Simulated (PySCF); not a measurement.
# C2H10OSi2: magnetic properties

What do calculations give for the magnetic properties of C2H10OSi2 (`CCO[SiH2][SiH3]`)?

Programs: PySCF 2.14.0, with routines of our own; each step states its level. All values are computed. Atoms count from 0.

## 1. The starting structure

15 atoms, charge 0, multiplicity 1; geometry from: GFN2-xTB.

## 2. Magnetic properties: GIAO B3LYP/pcSseg-1

The job: settings as JSON, then the geometry in Å.

```
{"job": {"kind": "mag", "xc": "B3LYP", "basis": "pcSseg-1", "isotopologues": 2}, "charge": 0, "multiplicity": 1}
C     -2.352768     1.013951    -0.127973
C     -1.588268    -0.277752     0.114214
O     -0.215214    -0.035902     0.016971
Si     1.010404    -1.084806     0.188498
Si     2.813570     0.284737    -0.161626
H     -3.421927     0.835742    -0.050855
H     -2.060210     1.759238     0.607359
H     -2.124528     1.398063    -1.118993
H     -1.817191    -0.675543     1.110745
H     -1.876840    -1.036288    -0.624086
H      0.841211    -2.205018    -0.756004
H      0.924242    -1.738147     1.507862
H      2.958809     1.381367     0.801784
H      4.033585    -0.521577    -0.042391
H      2.870712     0.909922    -1.487416
```

Method: GIAO B3LYP/pcSseg-1 magnetisability, rotational g tensor and spin-rotation constants, non-relativistic, gas phase.

Run with:

```
> OMP_NUM_THREADS=1 python excited_run.py task.json out
```

One launch serves the whole session: the jobs run in the order shown.

The program printed:

```text
coarse grid: 12712 points
cycle   1  E = -736.3223393137  dE =  2.517e-01  |g| = 7.483e-01  |ddm| = 3.282e+00
cycle   2  E = -736.0911202930  dE =  2.312e-01  |g| = 1.324e+00  |ddm| = 2.031e+00
cycle   3  E = -736.4229927350  dE = -3.319e-01  |g| = 1.144e-01  |ddm| = 1.583e+00
cycle   4  E = -736.4252802820  dE = -2.288e-03  |g| = 4.931e-02  |ddm| = 1.240e-01
cycle   5  E = -736.4258535757  dE = -5.733e-04  |g| = 6.877e-03  |ddm| = 3.912e-02
cycle   6  E = -736.4258645312  dE = -1.096e-05  |g| = 1.284e-03  |ddm| = 7.273e-03
cycle   7  E = -736.4258649204  dE = -3.893e-07  |g| = 4.234e-04  |ddm| = 1.527e-03
final grid: 111200 points
cycle   8  E = -736.4676746557  dE = -1.924e-05  |g| = 5.084e-03  |ddm| = 1.385e-02
cycle   9  E = -736.4676710383  dE =  3.617e-06  |g| = 6.676e-03  |ddm| = 7.619e-03
cycle  10  E = -736.4676800842  dE = -9.046e-06  |g| = 8.565e-04  |ddm| = 4.496e-03
cycle  11  E = -736.4676802218  dE = -1.376e-07  |g| = 1.640e-04  |ddm| = 9.302e-04
cycle  12  E = -736.4676802272  dE = -5.410e-09  |g| = 4.451e-05  |ddm| = 1.739e-04
cycle  13  E = -736.4676802276  dE = -4.363e-10  |g| = 7.562e-06  |ddm| = 5.326e-05
converged SCF energy = -736.4676802276

Magnetisability tensor (1e-30 J/T^2)
    -1184.12       53.72       -6.65
       53.72    -1106.28        8.03
       -6.65        8.03    -1060.18
isotropic -1116.86   principal values   -1212.14  -1079.70  -1058.73
isotropic susceptibility -67.259 1e-6 cm^3/mol

Inertial axes            a          b          c
rot. const./GHz      6.8999     1.2916     1.1298
chi total           -71.839    -66.179    -63.758
chi diamagnetic    -300.342  -1071.874  -1211.675
chi paramagnetic    228.503   1005.695   1147.917
quadrupole/D A        2.565     -1.930     -0.635
g nuclear            0.6856     0.5981     0.5970
g electronic        -0.7407    -0.6102    -0.6093
g total             -0.0551    -0.0121    -0.0123

Spin-rotation constants (kHz, H = +C I.J)
atom  isotope        aa         bb         cc
  5     1H        0.126     -0.134     -0.135
  6     1H       -0.732     -0.082     -0.028
  7     1H       -0.732     -0.082     -0.028
  8     1H       -0.664     -0.075      0.003
  9     1H       -0.665     -0.075      0.003
 10     1H       -0.587     -0.046     -0.001
 11     1H       -0.587     -0.045     -0.001
 12     1H       -0.663     -0.056     -0.020
 13     1H        0.065     -0.088     -0.117
 14     1H       -0.663     -0.056     -0.021
  0    13C*       0.986      0.185      0.196
  1    13C*       1.203      0.306      0.290
  2    17O*      -0.717     -0.088     -0.053
  3   29Si*      -3.540     -0.815     -0.786
  4   29Si*      -3.417     -0.673     -0.550
* in the singly substituted isotopologue

Isotopologues: g along a, b, c
2H    at 5,6,7,8,9,10,1    -0.0403    -0.0103    -0.0104
13C   at 0                 -0.0544    -0.0119    -0.0121
```

Run time: 17 s. Hardware: 1 thread of Intel Xeon Platinum 8375C at 2.90GHz, shared host; peak memory 0.74 GiB.

Key values:

```tsv
quantity	value
magnetisability	-1117·10⁻³⁰ J/T²
molar susceptibility	-67.3·10⁻⁶ cm³/mol
rotational g (a, b, c)	-0.0551, -0.0121, -0.0123
```

## 3. Magnetic properties: common gauge origin CAM-B3LYP/3-21G

The job, as its differences from that of step 2:

```diff
@@ -1,2 +1,2 @@
-{"job": {"kind": "mag", "xc": "B3LYP", "basis": "pcSseg-1", "isotopologues": 2}, "charge": 0, "multiplicity": 1}
+{"job": {"kind": "mag", "xc": "CAM-B3LYP", "basis": "3-21G", "gauge": [0, 0, 0]}, "charge": 0, "multiplicity": 1}
 C     -2.352768     1.013951    -0.127973
```

Level: common gauge origin CAM-B3LYP/3-21G magnetisability, rotational g tensor and spin-rotation constants, non-relativistic, gas phase.

The program printed:

```text
coarse grid: 12712 points
cycle   1  E = -732.2758556699  dE = -4.660e-02  |g| = 6.532e-01  |ddm| = 3.253e+00
cycle   2  E = -732.2298140666  dE =  4.604e-02  |g| = 8.519e-01  |ddm| = 1.581e+00
cycle   3  E = -732.3577968721  dE = -1.280e-01  |g| = 4.373e-02  |ddm| = 9.500e-01
cycle   4  E = -732.3581940317  dE = -3.972e-04  |g| = 2.126e-02  |ddm| = 6.922e-02
cycle   5  E = -732.3583079272  dE = -1.139e-04  |g| = 2.383e-03  |ddm| = 2.207e-02
cycle   6  E = -732.3583098308  dE = -1.904e-06  |g| = 4.660e-04  |ddm| = 4.016e-03
final grid: 111200 points
cycle   7  E = -732.4195737888  dE = -7.184e-06  |g| = 1.579e-03  |ddm| = 9.151e-03
cycle   8  E = -732.4195742145  dE = -4.257e-07  |g| = 1.139e-03  |ddm| = 3.059e-03
cycle   9  E = -732.4195745353  dE = -3.207e-07  |g| = 1.329e-04  |ddm| = 1.036e-03
cycle  10  E = -732.4195745394  dE = -4.181e-09  |g| = 6.339e-05  |ddm| = 2.234e-04
cycle  11  E = -732.4195745402  dE = -7.833e-10  |g| = 2.439e-05  |ddm| = 9.281e-05
converged SCF energy = -732.4195745402

Magnetisability tensor (1e-30 J/T^2)
    -3562.61     -368.92     -260.94
     -368.92   -11285.38     -327.00
     -260.94     -327.00   -12843.33
isotropic -9230.44   principal values  -12920.80 -11231.96  -3538.56
isotropic susceptibility -555.870 1e-6 cm^3/mol

Inertial axes            a          b          c
rot. const./GHz      6.8999     1.2916     1.1298
chi total          -214.055   -675.447   -778.109
chi diamagnetic    -299.995  -1071.817  -1211.151
chi paramagnetic     85.940    396.370    433.042
quadrupole/D A        2.501     -1.501     -1.000
g nuclear            0.6856     0.5981     0.5970
g electronic        -0.2786    -0.2405    -0.2298
g total              0.4070     0.3576     0.3671

Spin-rotation constants (kHz, H = +C I.J)
atom  isotope        aa         bb         cc
  5     1H       -0.566      1.029      0.771
  6     1H       -0.003     -0.327     -0.150
  7     1H       -0.004     -0.325     -0.148
  8     1H       -0.710     -0.138     -0.070
  9     1H       -0.712     -0.141     -0.072
 10     1H        0.947     -0.381     -0.059
 11     1H        0.955     -0.380     -0.057
 12     1H        0.200     -0.115      0.045
 13     1H       -1.314      1.119      0.738
 14     1H        0.206     -0.120      0.040
  0    13C*       0.353      0.103      0.089
  1    13C*       0.397      0.133      0.066
  2    17O*      -0.899      0.029      0.120
  3   29Si*      -2.336     -0.460     -0.412
  4   29Si*      -2.152     -0.411     -0.306
* in the singly substituted isotopologue
```

Run time: 2.7 s. Hardware: 1 thread of Intel Xeon Platinum 8375C at 2.90GHz, shared host; peak memory 0.45 GiB.

It converged, yet the result is unsound: a common gauge origin replaces GIAOs, so the magnetic properties depend on where the origin lies.

## 4. Magnetic properties: GIAO revPBE/6-311G**

The job, as its differences from that of step 3:

```diff
@@ -1,2 +1,2 @@
-{"job": {"kind": "mag", "xc": "CAM-B3LYP", "basis": "3-21G", "gauge": [0, 0, 0]}, "charge": 0, "multiplicity": 1}
+{"job": {"kind": "mag", "xc": "revPBE", "basis": "6-311G**", "scf": {"level_shift": 0.3}}, "charge": 0, "multiplicity": 1}
 C     -2.352768     1.013951    -0.127973
```

Level: GIAO revPBE/6-311G** magnetisability, rotational g tensor and spin-rotation constants, non-relativistic, gas phase.

The program printed:

```text
final grid: 111200 points
cycle   1  E = -736.2072106832  dE =  2.132e-01  |g| = 7.943e-01  |ddm| = 2.778e+00
cycle   2  E = -736.1713305922  dE =  3.588e-02  |g| = 9.747e-01  |ddm| = 1.207e+00
cycle   3  E = -736.3136540918  dE = -1.423e-01  |g| = 2.449e-01  |ddm| = 3.625e-01
cycle   4  E = -736.3252474045  dE = -1.159e-02  |g| = 4.943e-02  |ddm| = 1.698e-01
cycle   5  E = -736.3258323780  dE = -5.850e-04  |g| = 9.330e-03  |ddm| = 6.572e-02
cycle   6  E = -736.3258645624  dE = -3.218e-05  |g| = 4.003e-03  |ddm| = 2.296e-02
cycle   7  E = -736.3258698999  dE = -5.337e-06  |g| = 1.151e-03  |ddm| = 7.803e-03
cycle   8  E = -736.3258706514  dE = -7.516e-07  |g| = 4.049e-04  |ddm| = 3.410e-03
cycle   9  E = -736.3258708129  dE = -1.615e-07  |g| = 1.999e-04  |ddm| = 1.585e-03
cycle  10  E = -736.3258708541  dE = -4.118e-08  |g| = 1.116e-04  |ddm| = 7.311e-04
cycle  11  E = -736.3258708657  dE = -1.163e-08  |g| = 6.196e-05  |ddm| = 3.733e-04
cycle  12  E = -736.3258708690  dE = -3.331e-09  |g| = 3.363e-05  |ddm| = 1.899e-04
cycle  13  E = -736.3258708700  dE = -9.832e-10  |g| = 1.884e-05  |ddm| = 1.002e-04
level shift removed, Fock matrix diagonalised once more
converged SCF energy = -736.3258708700

Magnetisability tensor (1e-30 J/T^2)
    -1176.01       56.14       -7.35
       56.14    -1108.12        8.75
       -7.35        8.75    -1058.20
isotropic -1114.11   principal values   -1208.43  -1077.27  -1056.63
isotropic susceptibility -67.093 1e-6 cm^3/mol

Inertial axes            a          b          c
rot. const./GHz      6.8999     1.2916     1.1298
chi total           -71.380    -66.268    -63.632
chi diamagnetic    -299.034  -1070.731  -1210.370
chi paramagnetic    227.654   1004.463   1146.738
quadrupole/D A        2.470     -1.745     -0.726
g nuclear            0.6856     0.5981     0.5970
g electronic        -0.7379    -0.6095    -0.6087
g total             -0.0524    -0.0114    -0.0117

Spin-rotation constants (kHz, H = +C I.J)
atom  isotope        aa         bb         cc
  5     1H        0.138     -0.136     -0.135
  6     1H       -0.741     -0.083     -0.028
  7     1H       -0.741     -0.084     -0.028
  8     1H       -0.666     -0.074      0.004
  9     1H       -0.667     -0.074      0.004
 10     1H       -0.574     -0.044      0.002
 11     1H       -0.574     -0.043      0.002
 12     1H       -0.660     -0.056     -0.020
 13     1H        0.068     -0.087     -0.116
 14     1H       -0.661     -0.055     -0.020
  0    13C*       0.938      0.175      0.186
  1    13C*       1.153      0.297      0.283
  2    17O*      -0.726     -0.094     -0.057
  3   29Si*      -3.493     -0.810     -0.785
  4   29Si*      -3.348     -0.659     -0.539
* in the singly substituted isotopologue
```

Wall time 28 s (1 thread of Intel Xeon Platinum 8375C at 2.90GHz, shared host); peak memory 0.55 GiB.

In short:

```tsv
quantity	value
magnetisability	-1114·10⁻³⁰ J/T²
molar susceptibility	-67.1·10⁻⁶ cm³/mol
rotational g (a, b, c)	-0.0524, -0.0114, -0.0117
```

## 5. Magnetic properties: GIAO B97-2/3-21G

The job: settings as JSON, then the geometry in Å.

```
{"job": {"kind": "mag", "xc": "B97-2", "basis": "3-21G", "scf": {"max_cycle": 93}}, "charge": 0, "multiplicity": 1}
C     -2.117491     0.912556    -0.115176
C     -1.429441    -0.249977     0.102793
O     -0.193693    -0.032312     0.015274
Si     0.909364    -0.976325     0.169648
Si     2.532213     0.256263    -0.145463
H     -3.079734     0.752168    -0.045770
H     -1.854189     1.583314     0.546623
H     -1.912075     1.258257    -1.007094
H     -1.635472    -0.607989     0.999671
H     -1.689156    -0.932659    -0.561677
H      0.757090    -1.984516    -0.680404
H      0.831818    -1.564332     1.357076
H      2.662928     1.243230     0.721606
H      3.630227    -0.469419    -0.038152
H      2.583641     0.818930    -1.338674
```

Method: GIAO B97-2/3-21G magnetisability, rotational g tensor and spin-rotation constants, non-relativistic, gas phase.

The program printed:

```text
final grid: 111200 points
cycle   1  E = -732.1422628083  dE =  1.394e+00  |g| = 7.084e-01  |ddm| = 3.591e+00
cycle   2  E = -732.0683458264  dE =  7.392e-02  |g| = 9.435e-01  |ddm| = 2.208e+00
cycle   3  E = -732.2348158306  dE = -1.665e-01  |g| = 8.385e-02  |ddm| = 1.494e+00
cycle   4  E = -732.2361553736  dE = -1.340e-03  |g| = 2.643e-02  |ddm| = 1.331e-01
cycle   5  E = -732.2363143696  dE = -1.590e-04  |g| = 2.328e-03  |ddm| = 3.056e-02
cycle   6  E = -732.2363160008  dE = -1.631e-06  |g| = 7.023e-04  |ddm| = 4.957e-03
cycle   7  E = -732.2363161191  dE = -1.183e-07  |g| = 1.125e-04  |ddm| = 8.775e-04
cycle   8  E = -732.2363161222  dE = -3.119e-09  |g| = 1.907e-05  |ddm| = 1.688e-04
cycle   9  E = -732.2363161223  dE = -1.173e-10  |g| = 2.864e-06  |ddm| = 3.889e-05
converged SCF energy = -732.2363161223

Magnetisability tensor (1e-30 J/T^2)
    -1217.42       77.74      -10.74
       77.74    -1155.29       15.07
      -10.74       15.07    -1072.13
isotropic -1148.28   principal values   -1271.58  -1103.88  -1069.38
isotropic susceptibility -69.151 1e-6 cm^3/mol

Inertial axes            a          b          c
rot. const./GHz      8.5185     1.5946     1.3948
chi total           -74.103    -68.950    -64.400
chi diamagnetic    -256.093   -881.766   -995.117
chi paramagnetic    181.990    812.816    930.717
quadrupole/D A        1.186     -1.212      0.026
g nuclear            0.6856     0.5981     0.5970
g electronic        -0.7283    -0.6089    -0.6099
g total             -0.0427    -0.0108    -0.0129

Spin-rotation constants (kHz, H = +C I.J)
atom  isotope        aa         bb         cc
  5     1H        0.059     -0.232     -0.224
  6     1H       -1.252     -0.148     -0.063
  7     1H       -1.252     -0.149     -0.062
  8     1H       -1.137     -0.138     -0.031
  9     1H       -1.137     -0.138     -0.031
 10     1H       -0.986     -0.096     -0.024
 11     1H       -0.987     -0.095     -0.024
 12     1H       -1.178     -0.117     -0.058
 13     1H       -0.098     -0.162     -0.201
 14     1H       -1.179     -0.116     -0.059
  0    13C*       0.584      0.122      0.134
  1    13C*       0.800      0.226      0.204
  2    17O*      -0.564     -0.003      0.075
  3   29Si*      -3.140     -0.746     -0.785
  4   29Si*      -2.856     -0.579     -0.448
* in the singly substituted isotopologue
```

Wall time 6.4 s (1 thread of Intel Xeon Platinum 8375C at 2.90GHz, shared host); peak memory 0.56 GiB.

All coordinates were scaled by 0.9, so these values belong to a distorted geometry and are kept out of the summary.

## 6. Magnetic properties side by side

```tsv
level	ξ (10⁻³⁰ J/T²)	g(a)	g(b)	gap (eV)	functions	time
GIAO B3LYP/pcSseg-1	-1117	-0.0551	-0.0121	7.53	149	17 s
GIAO revPBE/6-311G**	-1114	-0.0524	-0.0114	5.54	166	28 s
```

## 7. Outcome

```
                                            quantity                               value
       magnetisability (step 2, GIAO B3LYP/pcSseg-1)                    -1117·10⁻³⁰ J/T²
  molar susceptibility (step 2, GIAO B3LYP/pcSseg-1)                  -67.3·10⁻⁶ cm³/mol
rotational g (a, b, c) (step 2, GIAO B3LYP/pcSseg-1)           -0.0551, -0.0121, -0.0123
                     magnetisability over the levels           -1117 to -1114·10⁻³⁰ J/T²
                                                runs  0 failed, 2 ended on unsound input
```

In words: The magnetisability spreads by 0.2 % over 2 levels, from GIAO B3LYP/pcSseg-1 (17 s) to GIAO revPBE/6-311G** (28 s); the runs took 17 s to 28 s. Two levels can agree by chance, so this spread shows no convergence. Vibrational averaging and real surroundings are missing from these values.
